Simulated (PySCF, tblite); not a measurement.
**C₅H₁₀BFSi: geometry, infrared bands and NMR shifts**

Aim: predict the infrared bands and NMR shifts of C₅H₁₀BFSi (`C=CB[SiH2]/C=C/CF`).

Computed with tblite 0.8.0 and PySCF 2.14.0, with density-fitted response routines of our own, on a single molecule in the gas phase. Atoms count from 0, in the outputs and in this text.

### Step 1. The starting structure

18 atoms, charge 0, multiplicity 1; geometry from: force field or distance geometry start.

Bonds of the start (Å): C0–C1 1.32, C1–B2 1.57, B2–Si3 1.93, Si3–C4 1.84, C4–C5 1.33, C5–C6 1.49, C6–F7 1.40, C0–H8 1.08, C0–H9 1.09, C1–H10 1.09, B2–H11 1.20, Si3–H12 1.51, Si3–H13 1.45, C4–H14 1.10, C5–H15 1.06, C6–H16 1.09, C6–H17 1.10.

### Step 2. Optimising the geometry with GFN2-xTB

Job settings and geometry (Å):

```
{"job": {"kind": "relax", "xc": "GFN2-xTB", "basis": "xTB"}, "charge": 0, "multiplicity": 1}
C      2.855900     1.309000    -0.627100
C      3.074900     0.104900    -0.136500
B      1.906600    -0.812600     0.361200
Si     0.380600    -1.305000    -0.712000
C     -0.949000    -0.094600    -0.326800
C     -2.235900    -0.409500    -0.475400
C     -3.234800     0.649400    -0.153200
F     -4.082400     0.249200     0.883600
H      1.843400     1.681800    -0.703100
H      3.720700     1.899000    -0.944300
H      4.110400    -0.241300    -0.066500
H      1.780800    -0.885900     1.548300
H     -0.131900    -2.590700    -0.118000
H      0.660600    -1.452500    -2.128000
H     -0.646500     0.909800     0.005300
H     -2.547400    -1.370800    -0.787900
H     -3.804800     0.812400    -1.071400
H     -2.709800     1.553900     0.175300
```

On the command line:

```console
> OMP_NUM_THREADS=1 python probes_run.py task.json out
```

One launch serves the whole session: the jobs run in the order shown.

The program printed:

```text
step      E/eV     max force
  0    -636.08487    1.915
  1    -636.21054    1.279
  2    -636.28562    0.779
  3    -636.33684    0.581
  4    -636.37482    0.476
  5    -636.39426    0.499
  6    -636.41170    0.317
  7    -636.42939    0.358
  8    -636.44478    0.336
  9    -636.45862    0.283
 10    -636.46852    0.210
 11    -636.47624    0.197
 12    -636.48254    0.193
 13    -636.48747    0.167
 14    -636.49120    0.150
 15    -636.49417    0.139
 16    -636.49701    0.162
 17    -636.49972    0.132
 18    -636.50216    0.129
 19    -636.50445    0.135
 20    -636.50663    0.113
 21    -636.50881    0.115
 22    -636.51120    0.154
 23    -636.51364    0.152
 24    -636.51582    0.105
 25    -636.51756    0.114
 26    -636.51898    0.106
 27    -636.52035    0.111
 28    -636.52165    0.090
 29    -636.52276    0.073
 30    -636.52380    0.079
 31    -636.52497    0.098
 32    -636.52640    0.107
 33    -636.52807    0.124
 34    -636.52979    0.117
 35    -636.53145    0.098
 36    -636.53317    0.103
 37    -636.53496    0.102
 38    -636.53663    0.095
 39    -636.53802    0.086
 40    -636.53931    0.093
 41    -636.54085    0.107
 42    -636.54297    0.142
 43    -636.54577    0.151
 44    -636.54899    0.157
 45    -636.55207    0.111
 46    -636.55401    0.077
 47    -636.55497    0.089
 48    -636.55586    0.066
 49    -636.55680    0.067
 50    -636.55743    0.073
 51    -636.55797    0.048
 52    -636.55836    0.050
 53    -636.55874    0.045
 54    -636.55908    0.051
 55    -636.55934    0.044
 56    -636.55955    0.039
 57    -636.55982    0.041
 58    -636.56023    0.047
 59    -636.56071    0.052
 60    -636.56108    0.041
 61    -636.56132    0.040
 62    -636.56159    0.039
 63    -636.56199    0.065
 64    -636.56249    0.070
 65    -636.56296    0.044
 66    -636.56331    0.040
 67    -636.56360    0.045
 68    -636.56396    0.070
 69    -636.56438    0.069
 70    -636.56477    0.049
 71    -636.56512    0.051
 72    -636.56553    0.057
 73    -636.56614    0.078
 74    -636.56700    0.079
 75    -636.56784    0.054
 76    -636.56846    0.048
 77    -636.56884    0.064
 78    -636.56937    0.072
 79    -636.56998    0.086
 80    -636.57134    0.076
 81    -636.57196    0.099
 82    -636.57287    0.090
 83    -636.57407    0.116
 84    -636.57503    0.117
 85    -636.57658    0.119
 86    -636.57827    0.106
 87    -636.57941    0.072
 88    -636.57984    0.053
 89    -636.58011    0.040
 90    -636.58023    0.044
 91    -636.58036    0.026
 92    -636.58043    0.026
 93    -636.58052    0.028
 94    -636.58063    0.027
 95    -636.58075    0.032
 96    -636.58089    0.027
 97    -636.58102    0.022
 98    -636.58114    0.021
 99    -636.58123    0.023
100    -636.58131    0.021
101    -636.58139    0.018
102    -636.58148    0.021
103    -636.58157    0.021
104    -636.58164    0.024
105    -636.58172    0.026
106    -636.58179    0.025
107    -636.58187    0.032
108    -636.58195    0.029
109    -636.58203    0.020
110    -636.58210    0.017
111    -636.58216    0.020
112    -636.58223    0.022
113    -636.58229    0.026
114    -636.58236    0.023
115    -636.58243    0.016
116    -636.58253    0.017
117    -636.58260    0.018
118    -636.58271    0.018
119    -636.58277    0.015
120    -636.58282    0.019
121    -636.58285    0.020
122    -636.58289    0.019
123    -636.58295    0.020
124    -636.58302    0.021
125    -636.58309    0.020
126    -636.58315    0.023
127    -636.58322    0.023
128    -636.58332    0.030
129    -636.58348    0.045
130    -636.58372    0.052
131    -636.58403    0.046
132    -636.58429    0.058
133    -636.58469    0.061
134    -636.58504    0.071
135    -636.58551    0.047
136    -636.58584    0.036
137    -636.58593    0.071
138    -636.58612    0.027
139    -636.58621    0.015
140    -636.58628    0.014
141    -636.58633    0.017
142    -636.58639    0.025
143    -636.58649    0.028
144    -636.58662    0.031
145    -636.58679    0.028
146    -636.58696    0.027
147    -636.58702    0.055
148    -636.58685    0.089
149    -636.58719    0.022
150    -636.58726    0.021
151    -636.58733    0.025
152    -636.58742    0.036
153    -636.58749    0.024
154    -636.58758    0.019
155    -636.58765    0.020
156    -636.58772    0.023
157    -636.58777    0.021
158    -636.58781    0.015
159    -636.58785    0.008
```

Along the way: (not every step is listed)

```
step  energy from step 0 (eV)  largest force (eV/Å)
   0                   0.0000                1.9147
   1                  -0.1257                1.2789
   2                  -0.2007                0.7786
   3                  -0.2520                0.5812
   4                  -0.2899                0.4761
   5                  -0.3094                0.4989
   6                  -0.3268                0.3166
   7                  -0.3445                0.3577
   8                  -0.3599                0.3357
  22                  -0.4263                0.1542
  36                  -0.4483                0.1028
  50                  -0.4726                0.0725
  64                  -0.4776                0.0704
  78                  -0.4845                0.0722
  92                  -0.4956                0.0262
 106                  -0.4969                0.0250
 120                  -0.4979                0.0190
 134                  -0.5002                0.0711
 148                  -0.5020                0.0891
 154                  -0.5027                0.0188
 155                  -0.5028                0.0195
 156                  -0.5028                0.0226
 157                  -0.5029                0.0210
 158                  -0.5029                0.0150
 159                  -0.5030                0.0078
```

Close pairs (by a distance rule), those that changed most:

```
   bond  before (Å)  after (Å)  change (Å)
 Si3–C4       1.839      1.896      +0.057
 B2–Si3       1.929      1.965      +0.035
Si3–H12       1.506      1.474      -0.032
Si3–H13       1.451      1.480      +0.029
 C5–H15       1.058      1.081      +0.023
 B2–H11       1.196      1.175      -0.021
  C1–B2       1.567      1.547      -0.020
  C6–F7       1.398      1.379      -0.018
```

The end geometry stands in the next job.

### Step 3. Harmonic vibrations with GFN2-xTB

Job settings and geometry (Å):

```
{"job": {"kind": "ir", "xc": "GFN2-xTB", "basis": "xTB"}, "charge": 0, "multiplicity": 1}
C      2.953549     1.092339    -0.744117
C      2.866403     0.265050     0.300683
B      1.852824    -0.897282     0.418635
Si     0.467770    -1.243254    -0.931245
C     -0.949072    -0.011517    -0.668525
C     -2.143847    -0.322010    -0.190876
C     -3.259189     0.653100     0.017506
F     -3.857184     0.458558     1.245264
H      2.304894     0.988987    -1.600209
H      3.672880     1.896895    -0.794021
H      3.566434     0.442379     1.113389
H      1.922389    -1.564839     1.383037
H     -0.151621    -2.581070    -0.905025
H      0.849777    -1.058758    -2.349143
H     -0.756087     1.027298    -0.914419
H     -2.387331    -1.340519     0.077379
H     -4.051143     0.510170    -0.729814
H     -2.910206     1.690790    -0.004915
```

The program printed:

```text
mode    cm-1     km/mol
  1     -53.9      0.37
  2      15.6      0.84
  3      23.9      2.42
  4      71.1      2.34
  5      85.3      0.62
  6     144.6      2.63
  7     168.6      1.55
  8     224.7      5.54
  9     353.9      3.52
 10     382.9     20.87
 11     405.6      4.93
 12     419.4     10.46
 13     500.7     43.32
 14     580.0      6.56
 15     630.7    144.52
 16     667.2      9.46
 17     699.8      0.56
 18     717.4    108.85
 19     773.4     32.09
 20     846.0    246.36
 21     926.5     13.09
 22     941.5     13.55
 23     950.3      5.53
 24     993.2     11.69
 25    1008.5     79.10
 26    1019.0     11.64
 27    1035.1     11.93
 28    1078.9     24.03
 29    1164.8     49.02
 30    1181.5     12.11
 31    1227.1      5.03
 32    1283.9      0.31
 33    1308.1      2.43
 34    1316.4     20.71
 35    1410.1     15.08
 36    1432.2      0.59
 37    1631.9     37.30
 38    1685.0     19.05
 39    2120.8    384.52
 40    2173.5    316.32
 41    2611.3    128.33
 42    2902.8     31.96
 43    2945.0     28.14
 44    3005.2     63.15
 45    3014.7     44.83
 46    3070.9     26.38
 47    3074.7     35.48
 48    3099.2     54.45
```

The strongest bands and the atoms that carry them (share of the mass-weighted mode):

```
cm⁻¹  km/mol                                  atoms
 631   144.5  H13 23 %, B2 20 %, H12 15 %, H11 15 %
 717   108.8            H12 28 %, H13 21 %, C4 14 %
 846   246.4                     H13 50 %, H12 45 %
1008    79.1                       C6 49 %, F7 32 %
2121   384.5                               H13 93 %
2174   316.3                               H12 93 %
2611   128.3                               H11 92 %
3005    63.1                               H10 92 %
```

### Step 4. Nuclear shieldings: PBE0/pcSseg-1

Same as in step 3 but for these lines:

```diff
@@ -1,2 +1,2 @@
-{"job": {"kind": "ir", "xc": "GFN2-xTB", "basis": "xTB"}, "charge": 0, "multiplicity": 1}
+{"job": {"kind": "nmr", "xc": "PBE0", "basis": "pcSseg-1"}, "charge": 0, "multiplicity": 1}
 C      2.953549     1.092339    -0.744117
```

Level: GIAO PBE0/pcSseg-1 NMR shielding, non-relativistic, gas phase.

The program printed:

```text
coarse grid: 15432 points
cycle   1  E = -609.9946242464  dE =  6.649e-01  |g| = 5.480e-01  |ddm| = 3.699e+00
cycle   2  E = -609.9637760375  dE =  3.085e-02  |g| = 7.107e-01  |ddm| = 9.214e-01
cycle   3  E = -610.0563675847  dE = -9.259e-02  |g| = 8.517e-02  |ddm| = 5.346e-01
cycle   4  E = -610.0576339768  dE = -1.266e-03  |g| = 4.186e-02  |ddm| = 8.924e-02
cycle   5  E = -610.0580740428  dE = -4.401e-04  |g| = 1.115e-02  |ddm| = 4.057e-02
cycle   6  E = -610.0581038819  dE = -2.984e-05  |g| = 3.431e-03  |ddm| = 1.180e-02
cycle   7  E = -610.0581066087  dE = -2.727e-06  |g| = 6.278e-04  |ddm| = 3.444e-03
final grid: 144504 points
cycle   8  E = -610.1104072159  dE = -3.957e-05  |g| = 8.509e-03  |ddm| = 3.127e-02
cycle   9  E = -610.1104000209  dE =  7.195e-06  |g| = 1.058e-02  |ddm| = 1.553e-02
cycle  10  E = -610.1104252530  dE = -2.523e-05  |g| = 1.146e-03  |ddm| = 8.330e-03
cycle  11  E = -610.1104254826  dE = -2.297e-07  |g| = 2.247e-04  |ddm| = 1.012e-03
cycle  12  E = -610.1104254903  dE = -7.643e-09  |g| = 8.575e-05  |ddm| = 2.307e-04
cycle  13  E = -610.1104254920  dE = -1.713e-09  |g| = 3.041e-05  |ddm| = 8.849e-05
cycle  14  E = -610.1104254922  dE = -2.157e-10  |g| = 9.203e-06  |ddm| = 3.200e-05
converged SCF energy = -610.1104254922

GIAO shielding tensors (ppm)
atom      isotropic    diamagn.    paramagn.     s11        s22        s33       span
  0 C       24.573     256.379    -231.806    -90.896      7.833    156.781    247.678
  1 C       32.737     257.582    -224.845    -96.001      9.176    185.035    281.036
  2 B       12.482     197.288    -184.806    -76.323    -19.522    133.290    209.613
  3 Si     426.766     882.223    -455.457    389.891    434.269    456.137     66.246
  4 C       55.373     263.154    -207.781    -49.835     50.834    165.119    214.954
  5 C       31.632     255.357    -223.725    -88.955     44.326    139.525    228.479
  6 C       96.749     242.712    -145.963     65.787     82.757    141.704     75.917
  7 F      411.536     469.664     -58.128    374.376    401.755    458.476     84.100
  8 H       24.547      33.464      -8.917     21.279     24.225     28.137      6.859
  9 H       24.361      28.118      -3.756     21.828     24.456     26.801      4.973
 10 H       23.677      29.662      -5.985     20.418     23.684     26.930      6.513
 11 H       23.053      31.388      -8.335     15.064     26.402     27.693     12.628
 12 H       27.458      30.079      -2.621     24.713     25.989     31.671      6.958
 13 H       27.163      29.960      -2.797     24.388     25.765     31.337      6.949
 14 H       25.951      35.619      -9.669     23.392     24.964     29.496      6.104
 15 H       24.921      32.481      -7.561     21.769     23.898     29.095      7.326
 16 H       26.299      26.320      -0.021     22.719     27.033     29.146      6.427
 17 H       26.839      29.300      -2.461     23.255     27.017     30.245      6.990
```

Run time: 64 s. Hardware: 1 thread of Arm Neoverse N1, shared host; peak memory 0.85 GiB.

The references, computed at this level on geometries of the same kind, shield at (ppm): 1H TMS 31.72, 13C TMS 186.9, 29Si TMS 349.2, 19F CFCl3 170.9, 11B BF3·OEt2 100.1. Their shielding less the atom's gives the shift. The references are single molecules in the gas phase, so shifts against H2O, NH3, PH3, H3PO4 or CFCl3 are not on the usual liquid scales and can be off by tens of ppm. Atoms listed in one row are averaged.

```
   atoms                                 environment  σ (ppm)  δ (ppm)  δ scaled to CDCl3
      C0                        terminal =CH2 carbon     24.6    162.4              156.5
      C5                                   alkene CH     31.6    155.3              149.7
      C1                                   alkene CH     32.7    154.2              148.6
      C4                                   alkene CH     55.4    131.6              126.5
      C6                 allylic sp3 CH2 bonded to F     96.7     90.2               86.1
     H11         hydrogen on a boron bonded to C, Si    23.05     8.66                  –
     H10                    hydrogen on an alkene CH    23.68     8.04               7.68
      H9          hydrogen on a terminal =CH2 carbon    24.36     7.36               7.04
      H8          hydrogen on a terminal =CH2 carbon    24.55     7.17               6.87
     H15                    hydrogen on an alkene CH    24.92     6.80               6.51
     H14                    hydrogen on an alkene CH    25.95     5.77               5.54
H16, H17  hydrogen on an allylic sp3 CH2 bonded to F    26.57     5.15               4.96
H12, H13        hydrogen on a silicon bonded to C, B    27.31     4.41                  –
      B2                    boron bonded to C, Si, H     12.5     87.6                  –
     Si3                 silicon bonded to C, B, 2 H    426.8    -77.6                  –
      F7                   fluorine on an sp3 carbon    411.5   -240.6                  –
```

The scaled column applies a straight-line fit of computed shieldings to shifts measured in CDCl3, and one for carbons that bear F (root-mean-square error 0.16 ppm for H, 1.9 ppm for C).

The run also stored atomic charges by several schemes (e):

```
atoms  Mulliken    IAO  Hirshfeld  ESP fit
   C0     -0.11  -0.21      -0.04    -0.25
   C1     -0.41  -0.25      -0.11    -0.27
   B2      0.07  -0.12       0.08     0.30
  Si3      0.46   0.59       0.25     0.20
   C4     -0.39  -0.40      -0.14    -0.37
   C5     -0.24  -0.14      -0.04    -0.06
   C6      0.23   0.04       0.02     0.10
   F7     -0.35  -0.33      -0.13    -0.25
```

Mayer bond orders: C0–C1 1.89, C1–B2 1.05, B2–Si3 0.93, Si3–C4 0.85, C4–C5 1.90, C5–C6 1.04, C6–F7 0.88.

### Step 5. Outcome

| quantity | value |
| --- | --- |
| strongest single infrared mode (GFN2-xTB) | 2121 cm⁻¹, 385 km/mol |
| zero-point energy (GFN2-xTB) | 81.9 kcal/mol |
| 13C shifts against TMS (PBE0/pcSseg-1) | 162.4, 155.3, 154.2, 131.6, 90.2 ppm |
| 1H shifts against TMS (PBE0/pcSseg-1, means over atoms taken as alike) | 8.66, 8.04, 7.36, 7.17, 6.80, 5.77, 5.15, 4.41 ppm |
| 11B shifts against BF3·OEt2 (PBE0/pcSseg-1) | 87.6 ppm |
| 29Si shifts against TMS (PBE0/pcSseg-1) | -77.6 ppm |
| 19F shifts against CFCl3 (PBE0/pcSseg-1) | -240.6 ppm |

What this shows: The optimisation took 159 steps and gained 0.503 eV; among the close pairs (by a distance rule), Si3–C4 changed most, from 1.839 to 1.896 Å. The lowest mode is imaginary (54i cm⁻¹), so the xTB geometry is not a minimum. The strongest single mode, at 2121 cm⁻¹, moves mainly H13. Unscaled tight-binding wavenumbers are off by several per cent, some by more. Its intensities can rank the bands wrongly. The most deshielded carbon is C0 (terminal =CH2 carbon), at 162.4 ppm: an sp2 carbon of a C=C bond. At PBE0/pcSseg-1: Shielding is most anisotropic at C1 (span 281 ppm, paramagnetic term -225 ppm).
